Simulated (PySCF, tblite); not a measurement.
**C₅H₁₂BOP: geometry, infrared bands and NMR shifts**

Aim: predict the infrared bands and NMR shifts of C₅H₁₂BOP (`CC/C(=C/BP)OC`).

Programs: tblite 0.8.0 and PySCF 2.14.0, with density-fitted response routines of our own. Each step states its level of theory. These are calculated values for one molecule in the gas phase, unless marked as measured. Atoms are numbered from 0 throughout.

**1. The starting structure**

20 atoms, charge 0, multiplicity 1; geometry from: force field or distance geometry start.

Bonds of the start (Å): C0–C1 1.50, C1–C2 1.51, C2–C3 1.29, C3–B4 1.56, B4–P5 1.95, C2–O6 1.41, O6–C7 1.42, C0–H8 1.10, C0–H9 1.14, C0–H10 1.12, C1–H11 1.13, C1–H12 1.09, C3–H13 1.10, B4–H14 1.20, P5–H15 1.47, P5–H16 1.46, C7–H17 1.11, C7–H18 1.12, C7–H19 1.11.

**2. Geometry optimisation with GFN2-xTB**

Job settings and geometry (Å):

```
{"job": {"kind": "relax", "xc": "GFN2-xTB", "basis": "xTB"}, "charge": 0, "multiplicity": 1}
C     -1.915800    -1.847600     0.084600
C     -1.859000    -0.516800    -0.607300
C     -0.507200     0.152400    -0.466400
C      0.475600    -0.377100     0.175300
B      1.864400     0.327500     0.318300
P      3.272800    -0.572700    -0.692800
O     -0.432600     1.408600    -1.112400
C     -0.204100     2.624300    -0.410300
H     -1.522700    -1.872500     1.107200
H     -2.998900    -2.199600     0.127700
H     -1.376200    -2.645800    -0.482200
H     -2.591100     0.201000    -0.139800
H     -2.151400    -0.665500    -1.647900
H      0.403100    -1.352400     0.670800
H      2.162200     0.572600     1.452700
H      4.576300    -0.193400    -0.126700
H      3.146600    -2.011400    -0.454400
H     -0.177000     3.503400    -1.094500
H      0.792900     2.636800     0.106600
H     -0.963000     2.838900     0.369200
```

Run with:

```sh
$ OMP_NUM_THREADS=1 python probes_run.py task.json out
```

This one command runs all jobs of the session in turn.

Standard output:

```text
step      E/eV     max force
  0    -667.72789    3.239
  1    -668.08536    2.664
  2    -668.41772    1.818
  3    -668.73937    1.175
  4    -668.82737    0.578
  5    -668.86156    0.466
  6    -668.88183    0.407
  7    -668.90069    0.369
  8    -668.92578    0.447
  9    -668.94482    0.385
 10    -668.95602    0.225
 11    -668.96366    0.232
 12    -668.97278    0.268
 13    -668.98394    0.305
 14    -668.99480    0.263
 15    -669.00366    0.222
 16    -669.01214    0.258
 17    -669.02273    0.349
 18    -669.03638    0.398
 19    -669.05090    0.312
 20    -669.06397    0.225
 21    -669.07545    0.280
 22    -669.08584    0.358
 23    -669.09555    0.301
 24    -669.10256    0.163
 25    -669.10682    0.138
 26    -669.10980    0.118
 27    -669.11234    0.125
 28    -669.11501    0.140
 29    -669.11804    0.140
 30    -669.12168    0.165
 31    -669.12628    0.207
 32    -669.13205    0.248
 33    -669.13891    0.218
 34    -669.14622    0.242
 35    -669.15375    0.235
 36    -669.16251    0.249
 37    -669.17685    0.273
 38    -669.19587    0.410
 39    -669.21460    0.496
 40    -669.22699    0.614
 41    -669.23900    0.433
 42    -669.25855    0.212
 43    -669.26741    0.263
 44    -669.27517    0.214
 45    -669.28187    0.231
 46    -669.29011    0.194
 47    -669.29711    0.167
 48    -669.30179    0.164
 49    -669.30259    0.241
 50    -669.30739    0.135
 51    -669.30966    0.097
 52    -669.31259    0.064
 53    -669.31384    0.072
 54    -669.31488    0.069
 55    -669.31550    0.059
 56    -669.31615    0.059
 57    -669.31679    0.060
 58    -669.31764    0.073
 59    -669.31847    0.073
 60    -669.31943    0.073
 61    -669.32054    0.064
 62    -669.32182    0.083
 63    -669.32308    0.073
 64    -669.32427    0.076
 65    -669.32541    0.064
 66    -669.32659    0.083
 67    -669.32790    0.105
 68    -669.32949    0.100
 69    -669.33142    0.111
 70    -669.33348    0.112
 71    -669.33526    0.091
 72    -669.33656    0.077
 73    -669.33753    0.079
 74    -669.33844    0.081
 75    -669.33949    0.071
 76    -669.34065    0.093
 77    -669.34168    0.076
 78    -669.34289    0.094
 79    -669.34405    0.083
 80    -669.34498    0.070
 81    -669.34583    0.045
 82    -669.34654    0.068
 83    -669.34704    0.064
 84    -669.34767    0.054
 85    -669.34815    0.047
 86    -669.34851    0.038
 87    -669.34886    0.052
 88    -669.34937    0.061
 89    -669.35004    0.065
 90    -669.35090    0.054
 91    -669.35195    0.066
 92    -669.35317    0.069
 93    -669.35443    0.067
 94    -669.35559    0.077
 95    -669.35665    0.107
 96    -669.35698    0.108
 97    -669.35831    0.084
 98    -669.35902    0.089
 99    -669.36007    0.081
100    -669.36047    0.054
101    -669.36105    0.043
102    -669.36162    0.048
103    -669.36215    0.040
104    -669.36259    0.049
105    -669.36296    0.051
106    -669.36326    0.050
107    -669.36357    0.041
108    -669.36397    0.062
109    -669.36444    0.064
110    -669.36491    0.049
111    -669.36528    0.042
112    -669.36559    0.043
113    -669.36597    0.045
114    -669.36646    0.045
115    -669.36698    0.043
116    -669.36747    0.043
117    -669.36796    0.047
118    -669.36859    0.056
119    -669.36946    0.064
120    -669.37052    0.070
121    -669.37154    0.166
122    -669.37302    0.105
123    -669.37508    0.074
124    -669.37749    0.078
125    -669.37857    0.087
126    -669.37953    0.073
127    -669.38024    0.056
128    -669.38078    0.054
129    -669.38151    0.043
130    -669.38190    0.058
131    -669.38246    0.053
132    -669.38309    0.058
133    -669.38398    0.056
134    -669.38492    0.072
135    -669.38560    0.108
136    -669.38605    0.079
137    -669.38661    0.060
138    -669.38709    0.046
139    -669.38753    0.041
140    -669.38825    0.059
141    -669.38916    0.075
142    -669.39002    0.095
143    -669.39107    0.073
144    -669.39216    0.113
145    -669.39322    0.082
146    -669.39407    0.089
147    -669.39493    0.057
148    -669.39544    0.066
149    -669.39595    0.054
150    -669.39634    0.056
151    -669.39665    0.049
152    -669.39696    0.049
153    -669.39719    0.044
154    -669.39744    0.048
155    -669.39767    0.038
156    -669.39794    0.040
157    -669.39819    0.039
158    -669.39878    0.036
159    -669.39941    0.058
160    -669.40011    0.050
161    -669.40071    0.059
162    -669.40107    0.074
163    -669.40184    0.059
164    -669.40251    0.057
165    -669.40348    0.047
166    -669.40424    0.052
167    -669.40537    0.079
168    -669.40602    0.158
169    -669.40497    0.212
170    -669.40788    0.074
171    -669.40873    0.071
172    -669.41095    0.101
173    -669.41270    0.117
174    -669.41491    0.090
175    -669.41537    0.117
176    -669.41690    0.074
177    -669.41827    0.077
178    -669.41944    0.094
179    -669.41913    0.155
180    -669.42082    0.112
181    -669.42117    0.056
182    -669.42178    0.059
183    -669.42228    0.069
184    -669.42278    0.054
185    -669.42342    0.053
186    -669.42371    0.046
187    -669.42402    0.051
188    -669.42442    0.059
189    -669.42488    0.061
190    -669.42546    0.057
191    -669.42605    0.050
192    -669.42651    0.041
193    -669.42685    0.051
194    -669.42715    0.033
195    -669.42744    0.036
196    -669.42771    0.036
197    -669.42801    0.035
198    -669.42836    0.037
199    -669.42869    0.038
200    -669.42893    0.029
201    -669.42910    0.028
202    -669.42929    0.034
203    -669.42955    0.040
204    -669.42986    0.047
205    -669.43023    0.047
206    -669.43069    0.044
207    -669.43122    0.047
208    -669.43175    0.048
209    -669.43223    0.049
210    -669.43268    0.045
211    -669.43312    0.043
212    -669.43353    0.043
213    -669.43397    0.045
214    -669.43443    0.041
215    -669.43511    0.047
216    -669.43553    0.053
217    -669.43602    0.045
218    -669.43627    0.034
219    -669.43648    0.044
220    -669.43666    0.041
221    -669.43705    0.046
222    -669.43749    0.050
223    -669.43820    0.062
224    -669.43914    0.066
225    -669.44023    0.082
226    -669.44111    0.124
227    -669.44210    0.096
228    -669.44351    0.074
229    -669.44457    0.056
230    -669.44586    0.055
231    -669.44640    0.072
232    -669.44703    0.054
233    -669.44752    0.044
234    -669.44790    0.037
235    -669.44823    0.044
236    -669.44842    0.036
237    -669.44853    0.054
238    -669.44869    0.024
239    -669.44878    0.017
240    -669.44889    0.017
241    -669.44895    0.017
242    -669.44900    0.014
243    -669.44905    0.013
244    -669.44910    0.014
245    -669.44914    0.012
246    -669.44916    0.012
247    -669.44919    0.012
248    -669.44922    0.013
249    -669.44925    0.012
250    -669.44929    0.014
251    -669.44934    0.015
252    -669.44941    0.015
253    -669.44949    0.019
254    -669.44956    0.019
255    -669.44962    0.023
256    -669.44967    0.021
257    -669.44972    0.016
258    -669.44978    0.014
259    -669.44983    0.016
260    -669.44988    0.016
261    -669.44993    0.018
262    -669.44998    0.017
263    -669.45002    0.014
264    -669.45005    0.011
265    -669.45007    0.009
```

Hardware: 1 thread of Arm Neoverse V1, shared host.

Along the way: (not every step is listed)

```csv
step,energy from step 0 (eV),largest force (eV/Å)
0,0.0000,3.2387
1,-0.3575,2.6641
2,-0.6898,1.8183
3,-1.0115,1.1752
4,-1.0995,0.5777
5,-1.1337,0.4663
6,-1.1539,0.4073
7,-1.1728,0.3689
8,-1.1979,0.4475
33,-1.4110,0.2178
58,-1.5897,0.0728
83,-1.6191,0.0635
108,-1.6361,0.0622
133,-1.6561,0.0564
158,-1.6709,0.0364
183,-1.6944,0.0689
208,-1.7039,0.0481
233,-1.7196,0.0439
258,-1.7219,0.0142
260,-1.7220,0.0162
261,-1.7220,0.0184
262,-1.7221,0.0169
263,-1.7221,0.0136
264,-1.7222,0.0110
265,-1.7222,0.0090
```

Distances of close pairs at the start and the end, largest changes first:

```csv
bond,before (Å),after (Å),change (Å)
P5–H15,1.471,1.382,-0.089
P5–H16,1.464,1.383,-0.081
C2–O6,1.415,1.346,-0.069
C2–C3,1.288,1.353,+0.066
B4–P5,1.954,1.890,-0.063
C0–H9,1.140,1.087,-0.052
C3–B4,1.564,1.522,-0.042
C1–H11,1.127,1.091,-0.036
```

The next job starts from the end point, and lists it.

**3. Vibrational analysis with GFN2-xTB**

Job settings and geometry (Å):

```
{"job": {"kind": "ir", "xc": "GFN2-xTB", "basis": "xTB"}, "charge": 0, "multiplicity": 1}
C     -2.105681    -1.587677     0.347332
C     -1.769713    -0.741918    -0.882500
C     -0.601134     0.170949    -0.598761
C      0.672919    -0.278240    -0.681669
B      2.044398     0.344756    -0.464032
P      3.517624    -0.831037    -0.320164
O     -1.063136     1.367612    -0.191210
C     -0.187800     2.392067     0.209838
H     -2.361338    -0.946057     1.187021
H     -2.951766    -2.237302     0.136946
H     -1.254999    -2.203800     0.629640
H     -2.632335    -0.127881    -1.145316
H     -1.530120    -1.395085    -1.722365
H      0.702825    -1.332868    -0.949585
H      2.306261     1.485715    -0.517720
H      4.182276    -0.232936     0.733643
H      2.957875    -1.832190     0.452908
H     -0.817910     3.164139     0.650927
H      0.353308     2.804698    -0.644154
H      0.533298     2.027734     0.946793
```

Standard output:

```text
mode    cm-1     km/mol
  1      41.6      0.47
  2      48.5      1.11
  3      98.6      0.36
  4     125.7      5.20
  5     147.7      6.01
  6     205.8      2.15
  7     226.0      2.07
  8     227.8      2.33
  9     274.7      0.04
 10     299.9      3.43
 11     314.2      4.82
 12     384.4      0.51
 13     547.3    102.89
 14     550.4      8.16
 15     637.2     16.90
 16     681.3      6.04
 17     722.5     83.01
 18     778.9     87.21
 19     819.4      0.70
 20     860.5     71.81
 21     867.2      9.68
 22     983.8      3.46
 23    1013.1     27.92
 24    1050.8     34.62
 25    1078.9      8.54
 26    1102.4     27.80
 27    1119.4      5.74
 28    1126.2    147.20
 29    1141.5     13.99
 30    1178.6     50.05
 31    1193.0     95.30
 32    1233.7      1.78
 33    1310.3      1.64
 34    1367.3     57.39
 35    1400.6      8.72
 36    1406.0      3.55
 37    1453.4      6.53
 38    1467.6      4.72
 39    1477.3      3.08
 40    1495.7      5.57
 41    1501.5      2.05
 42    1612.6    719.58
 43    2297.8    123.30
 44    2393.6    163.02
 45    2621.1    129.60
 46    2953.0     23.41
 47    2974.7     18.84
 48    2988.9      6.74
 49    2994.2     41.69
 50    2997.6     18.61
 51    3014.3     16.07
 52    3037.3     48.22
 53    3038.5     35.66
 54    3044.0     25.82
```

The strongest bands and the atoms that carry them (share of the mass-weighted mode):

```csv
cm⁻¹,km/mol,atoms
547,102.9,"H16 27 %, H15 16 %, H14 14 %, P5 12 %"
779,87.2,"B4 38 %, H16 32 %"
1126,147.2,"H15 22 %, H16 20 %"
1193,95.3,"H13 31 %, O6 21 %, C2 13 %"
1613,719.6,"C2 53 %, C3 40 %"
2298,123.3,"H16 54 %, H15 43 %"
2394,163.0,"H15 54 %, H16 43 %"
2621,129.6,H14 92 %
```

**4. Nuclear shieldings: PBE0/pcSseg-1**

Settings changed since step 3:

```diff
@@ -1,2 +1,2 @@
-{"job": {"kind": "ir", "xc": "GFN2-xTB", "basis": "xTB"}, "charge": 0, "multiplicity": 1}
+{"job": {"kind": "nmr", "xc": "PBE0", "basis": "pcSseg-1"}, "charge": 0, "multiplicity": 1}
 C     -2.105681    -1.587677     0.347332
```

Method: GIAO PBE0/pcSseg-1 NMR shielding, non-relativistic, gas phase.

Standard output:

```text
coarse grid: 16672 points
cycle   1  E = -638.4760295590  dE =  8.286e-01  |g| = 5.681e-01  |ddm| = 3.840e+00
cycle   2  E = -638.4393402084  dE =  3.669e-02  |g| = 7.222e-01  |ddm| = 1.027e+00
cycle   3  E = -638.5486219954  dE = -1.093e-01  |g| = 8.959e-02  |ddm| = 5.706e-01
cycle   4  E = -638.5501686557  dE = -1.547e-03  |g| = 3.654e-02  |ddm| = 9.820e-02
cycle   5  E = -638.5504991628  dE = -3.305e-04  |g| = 8.515e-03  |ddm| = 4.027e-02
cycle   6  E = -638.5505136702  dE = -1.451e-05  |g| = 4.900e-03  |ddm| = 1.295e-02
cycle   7  E = -638.5505186666  dE = -4.996e-06  |g| = 1.168e-03  |ddm| = 5.028e-03
final grid: 154848 points
cycle   8  E = -638.6085399929  dE = -4.643e-05  |g| = 1.356e-02  |ddm| = 3.997e-02
cycle   9  E = -638.6084901592  dE =  4.983e-05  |g| = 2.103e-02  |ddm| = 2.560e-02
cycle  10  E = -638.6085773014  dE = -8.714e-05  |g| = 2.638e-03  |ddm| = 1.729e-02
cycle  11  E = -638.6085789339  dE = -1.633e-06  |g| = 3.888e-04  |ddm| = 2.772e-03
cycle  12  E = -638.6085789654  dE = -3.145e-08  |g| = 1.999e-04  |ddm| = 5.487e-04
cycle  13  E = -638.6085789751  dE = -9.733e-09  |g| = 3.805e-05  |ddm| = 1.873e-04
cycle  14  E = -638.6085789755  dE = -3.604e-10  |g| = 8.656e-06  |ddm| = 5.157e-05
converged SCF energy = -638.6085789755

GIAO shielding tensors (ppm)
atom      isotropic    diamagn.    paramagn.     s11        s22        s33       span
  0 C      168.014     247.356     -79.342    152.343    166.209    185.490     33.147
  1 C      148.355     250.562    -102.207    127.613    142.376    175.076     47.463
  2 C        1.668     253.191    -251.523    -96.352      2.298     99.059    195.412
  3 C       73.114     262.182    -189.068    -35.847     96.788    158.402    194.248
  4 B       29.501     194.016    -164.514    -52.023      8.077    132.450    184.473
  5 P      510.538     968.122    -457.584    450.390    478.862    602.363    151.973
  6 O      153.994     399.129    -245.135     12.487    177.614    271.882    259.395
  7 C      124.329     247.470    -123.141     97.344    106.620    169.022     71.678
  8 H       30.364      30.743      -0.379     26.256     29.486     35.350      9.093
  9 H       30.433      27.970       2.463     26.307     27.230     37.764     11.457
 10 H       30.544      31.289      -0.745     26.267     29.894     35.472      9.205
 11 H       29.536      31.151      -1.615     25.659     28.964     33.984      8.325
 12 H       29.430      31.557      -2.127     26.012     28.450     33.830      7.818
 13 H       25.588      36.325     -10.738     21.173     22.989     32.601     11.428
 14 H       23.754      31.596      -7.842     16.286     25.319     29.656     13.370
 15 H       29.321      30.501      -1.180     25.050     26.707     36.205     11.155
 16 H       29.467      32.135      -2.668     24.754     28.354     35.294     10.540
 17 H       27.468      29.227      -1.759     23.339     26.293     32.771      9.433
 18 H       27.507      30.474      -2.967     24.125     25.293     33.103      8.978
 19 H       27.929      32.343      -4.414     25.133     26.872     31.781      6.647
```

Wall time 50 s (1 thread of Arm Neoverse V1, shared host); peak memory 0.92 GiB.

The references, computed at this level on geometries of the same kind, shield at (ppm): 1H TMS 31.72, 13C TMS 186.9, 17O H2O 336.1, 31P H3PO4 318.4, 11B BF3·OEt2 100.1. Their shielding less the atom's gives the shift. The references are single molecules in the gas phase, so shifts against H2O, NH3, PH3, H3PO4 or CFCl3 are not on the usual liquid scales and can be off by tens of ppm. Atoms listed in one row are averaged.

```csv
atoms,environment,σ (ppm),δ (ppm),δ scaled to CDCl3
C2,alkene carbon bearing oxygen,1.7,185.3,178.9
C3,β carbon of an enol-ether or enamine type C=C,73.1,113.8,109.2
C7,methyl carbon bonded to O,124.3,62.6,59.2
C1,allylic sp3 CH2,148.4,38.6,35.7
C0,methyl carbon,168.0,18.9,16.5
H14,"hydrogen on a boron bonded to C, P",23.75,7.96,–
H13,hydrogen on a β carbon of an enol-ether or enamine type C=C,25.59,6.13,5.88
"H17, H18, H19",hydrogen on a methyl carbon bonded to O,27.63,4.08,3.95
"H15, H16",hydrogen on a phosphorus bonded to B,29.39,2.32,–
"H11, H12",hydrogen on an allylic sp3 CH2,29.48,2.23,2.21
"H8, H9, H10",hydrogen on a methyl carbon,30.45,1.27,1.30
B4,"boron bonded to C, P, H",29.5,70.6,–
P5,"phosphorus bonded to B, 2 H",510.5,-192.2,–
O6,ether oxygen,154.0,182.1,–
```

The scaled column applies a straight-line fit of computed shieldings to shifts measured in CDCl3 (root-mean-square error 0.16 ppm for H, 1.9 ppm for C).

The run also stored atomic charges by several schemes (e):

```csv
atoms,Mulliken,IAO,Hirshfeld,ESP fit
C0,-0.27,-0.41,-0.11,-0.17
C1,-0.21,-0.27,-0.07,-0.01
C2,0.13,0.28,0.12,0.30
C3,-0.38,-0.38,-0.18,-0.63
B4,0.13,-0.13,0.05,0.31
P5,-0.15,0.09,-0.01,-0.39
O6,-0.46,-0.30,-0.08,-0.23
C7,-0.04,-0.20,-0.03,-0.13
```

Mayer bond orders: C0–C1 1.04, C1–C2 1.03, C2–C3 1.62, C3–B4 1.14, B4–P5 1.12, C2–O6 1.12, O6–C7 0.88.

Orbitals, density, ELF and potential are computed afterwards from the orbital file.

Frontier orbitals at PBE0/pcSseg-1, with the share of their density that lies nearest to each atom:

```csv
orbital,energy (eV),lies on
HOMO,-6.50,P5 37 %; C3 19 %; C2 10 %
LUMO,-1.42,B4 37 %; C2 22 %; P5 8 %
```

ELF in a plane through or near 8 of the atoms.

Values, 10 rows by 14 columns:
```
0.00 0.00 0.00 0.00 0.00 0.00 0.00 0.00 0.00 0.00 0.00 0.00 0.00 0.00
0.00 0.00 0.00 0.00 0.00 0.00 0.00 0.00 0.00 0.00 0.00 0.00 0.00 0.00
0.00 0.00 0.00 0.00 0.00 0.88 0.67 0.05 0.00 0.00 0.00 0.00 0.00 0.00
0.00 0.00 0.00 0.04 0.03 0.81 0.91 0.53 0.83 0.01 0.01 0.00 0.00 0.00
0.00 0.00 0.00 0.89 1.00 0.49 0.03 0.58 0.22 0.91 0.99 0.02 0.00 0.00
0.00 0.00 0.02 0.11 0.52 0.32 0.30 0.74 0.77 0.25 0.20 0.01 0.00 0.00
0.00 0.03 0.48 0.43 0.28 0.14 0.91 0.98 0.05 0.15 0.08 0.26 0.00 0.00
0.00 0.02 0.68 0.94 0.73 0.10 0.01 0.12 0.00 0.00 0.00 0.00 0.00 0.00
0.00 0.00 0.01 0.22 0.09 0.01 0.00 0.00 0.00 0.00 0.00 0.00 0.00 0.00
0.00 0.00 0.00 0.00 0.00 0.00 0.00 0.00 0.00 0.00 0.00 0.00 0.00 0.00
```
The map spans 13.2 Å across and 11.8 Å up, centred on the molecule. Atoms in the plane (x, y in Å): C1 (1.9, -0.2), C2 (0.5, 0.3), C3 (-0.5, -0.5), B4 (-2.0, -0.3), H11 (2.6, 0.6), H13 (-0.3, -1.5), H14 (-2.6, 0.8), H18 (-1.1, 2.6).

log10 of the density (e/Å³) in the same plane.

Values, 10 rows by 14 columns:
```
-4.0 -4.0 -4.0 -4.0 -4.0 -4.0 -4.0 -4.0 -4.0 -4.0 -4.0 -4.0 -4.0 -4.0
-4.0 -4.0 -4.0 -4.0 -4.0 -3.3 -2.8 -3.0 -3.8 -4.0 -4.0 -4.0 -4.0 -4.0
-4.0 -4.0 -4.0 -4.0 -2.9 -1.4 -1.0 -1.6 -2.5 -3.9 -4.0 -4.0 -4.0 -4.0
-4.0 -4.0 -3.8 -2.6 -1.9 -0.8 -0.2 -0.3 -0.5 -1.9 -2.7 -3.7 -4.0 -4.0
-4.0 -4.0 -3.1 -1.5  0.0 -0.8 -1.1 -0.1 -0.4 -0.4 -0.8 -2.6 -4.0 -4.0
-4.0 -3.2 -2.2 -1.2 -0.3  0.1  0.7  0.1  0.0  0.6 -0.8 -2.2 -3.7 -4.0
-4.0 -2.5 -1.3 -0.2  0.0 -0.9 -0.3 -0.4 -1.3 -0.9 -1.3 -2.0 -3.4 -4.0
-3.9 -2.7 -1.6 -0.6 -0.6 -1.6 -2.2 -2.2 -2.8 -2.7 -2.8 -3.3 -4.0 -4.0
-4.0 -3.8 -2.8 -2.1 -2.2 -2.7 -3.5 -4.0 -4.0 -4.0 -4.0 -4.0 -4.0 -4.0
-4.0 -4.0 -4.0 -4.0 -4.0 -4.0 -4.0 -4.0 -4.0 -4.0 -4.0 -4.0 -4.0 -4.0
```
The map spans 13.2 Å across and 11.8 Å up, centred on the molecule. Atoms in the plane (x, y in Å): C1 (1.9, -0.2), C2 (0.5, 0.3), C3 (-0.5, -0.5), B4 (-2.0, -0.3), H11 (2.6, 0.6), H13 (-0.3, -1.5), H14 (-2.6, 0.8), H18 (-1.1, 2.6).

On the surface of density 0.002 e/bohr³ the electrostatic potential runs from -1.11 V near P5 to 0.95 V near H17.

**5. Outcome**

| quantity | value |
| --- | --- |
| strongest single infrared mode (GFN2-xTB) | 1613 cm⁻¹, 720 km/mol |
| zero-point energy (GFN2-xTB) | 100.0 kcal/mol |
| 13C shifts against TMS (PBE0/pcSseg-1) | 185.3, 113.8, 62.6, 38.6, 18.9 ppm |
| 1H shifts against TMS (PBE0/pcSseg-1, means over atoms taken as alike) | 7.96, 6.13, 4.08, 2.32, 2.23, 1.27 ppm |
| 11B shifts against BF3·OEt2 (PBE0/pcSseg-1) | 70.6 ppm |
| 31P shifts against H3PO4 (PBE0/pcSseg-1) | -192.2 ppm |
| 17O shifts against H2O (PBE0/pcSseg-1) | 182.1 ppm |
| surface potential, least and greatest | -1.11 V and 0.95 V |

The optimisation took 265 steps and gained 1.722 eV; among the close pairs (by a distance rule), P5–H15 changed most, from 1.471 to 1.382 Å. All 54 modes are real, so the xTB geometry is a minimum. The strongest single mode, at 1613 cm⁻¹, moves mainly C2 and C3. GFN2-xTB is a fitted tight-binding method: band positions and strengths are rough. Its intensities can rank the bands wrongly. C2 (alkene carbon bearing oxygen) lies farthest downfield among carbon, at 185.3 ppm; an sp2 carbon further deshielded by the attached heteroatom. At PBE0/pcSseg-1: The largest span, 259 ppm, is at O6, where the paramagnetic term is -245 ppm. By nearest atom (PBE0/pcSseg-1), the HOMO sits on P5 37 %; C3 19 % and the LUMO on B4 37 %; C2 22 %.
